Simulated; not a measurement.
**PBE0/def2-TZVP run of SiF2 (SMILES F[Si]F)**

What is the electronic atomisation energy of SiF2 at PBE0/def2-TZVP? 

Program for the calculation: unnamed code.

32 further runs of the same task are left out: 32 set aside as unsound or not needed.

## 1. Starting point

SiF2: 3 atoms, total charge 0, spin state singlet. As SMILES, `F[Si]F`. The coordinates come from a PBE0-D4/def2-TZVP relaxation.

Bond lengths: F1–Si2 1.602 Å, Si2–F3 1.602 Å. Angles: F1–Si2–F3 100.6°.

## 2. The energy at PBE0/def2-TZVP

job.yaml

```yaml
crystal:
  periodic: [false, false, false]
  atoms:
    - {symbol: F, position_ang: [0.166300, 1.246800, 0.229400]}
    - {symbol: Si, position_ang: [-0.594900, -0.046400, -0.330100]}
    - {symbol: F, position_ang: [0.428600, -1.200400, 0.100700]}
basis:
  gaussian:
    orbitals: def2-TZVP
hamiltonian:
  xc: {name: PBE0}
accuracy: high
output:
  orbitals: {seedname: orbitals}
```

Run with:

```bash
$ dft run job.yaml --threads 1 --pin off --max-ram 3480MiB --events-out events.jsonl --progress --plain --runs-dir runs
```

Standard output:

```text
Warning: RAYON_NUM_THREADS=1 ignored (pool sized by the plan → 1); use --threads N
Functional definition: PBE0
  name "PBE0"
  parameter a = 0.25
  parameter kappa = 0.804
  parameter beta = 0.06672455060314922
  exchange = (1 - a)*pbe_x(kappa = kappa, mu = beta*pi^2/3) + a*exact_x
  correlation = pbe_c(beta = beta)
1509 factors; integrals over basis functions are off by at most 3.8e-9 eV
mean field evaluation 1: about -13305.0826 eV, gradient 4.6e1 eV
mean field evaluation 2: about -13299.2070 eV, gradient 8.0e1 eV
mean field evaluation 4: about -13307.9997 eV, gradient 6.1e-1 eV
mean field evaluation 8: about -13308.0050 eV, gradient 1.5e-2 eV
mean field evaluation 16: about -13308.0050 eV, gradient 5.6e-6 eV
mean field -13308.00495781 eV, -489.0601617097 hartree, gradient 1.4e-8 eV, S^2 0.000000; 0 other end points of the search recorded, 0 dependent functions left out
reference -13308.00495974 eV, -489.0601617808 hartree; 16, 16 occupied and 83, 83 virtual orbitals, 1509 factors
Total energy: -13308.00495974 eV, -489.0601617808 hartree
```

Wall time 4.5 s (1 thread of Arm Neoverse V1, shared host); peak memory 0.22 GiB.

## 3. The F atom

molecule.yaml

```yaml
crystal:
  periodic: [false, false, false]
  atoms:
    - {symbol: F, position_ang: [0.000000, 0.000000, 0.000000]}
basis:
  gaussian: {orbitals: def2-TZVP}
magnetization: {spin_polarized: true, initial_magnetization: 1}
hamiltonian: {xc: {name: PBE0}}
accuracy: high
```

Run the same way, it converges to -99.67618 Eh (log not shown).

## 4. The Si atom

in.yaml

```yaml
basis:
  gaussian:
    orbitals: def2-TZVP
crystal:
  periodic: [false, false, false]
  atoms:
    - {symbol: Si, position_ang: [0.000000, 0.000000, 0.000000]}
accuracy: high
magnetization:
  spin_polarized: true
  initial_magnetization: 2
hamiltonian:
  xc: {name: PBE0}
```

Run the same way, it converges to -289.24944 Eh (log not shown).

## 5. Summary of results

Level: PBE0/def2-TZVP.

```
                     quantity          value
       molecule: total energy  -489.06016 Eh
        molecule: HOMO energy       -8.30 eV
        molecule: LUMO energy       -2.13 eV
      molecule: HOMO–LUMO gap        6.17 eV
         F atom: total energy   -99.67618 Eh
                 F atom: ⟨S²⟩          0.752
        Si atom: total energy  -289.24944 Eh
                Si atom: ⟨S²⟩          2.006
electronic atomisation energy      12.473 eV
```

What this shows: Taking the molecule apart into free atoms costs 12.47 eV (288 kcal/mol), before zero-point energy and without spin-orbit coupling.
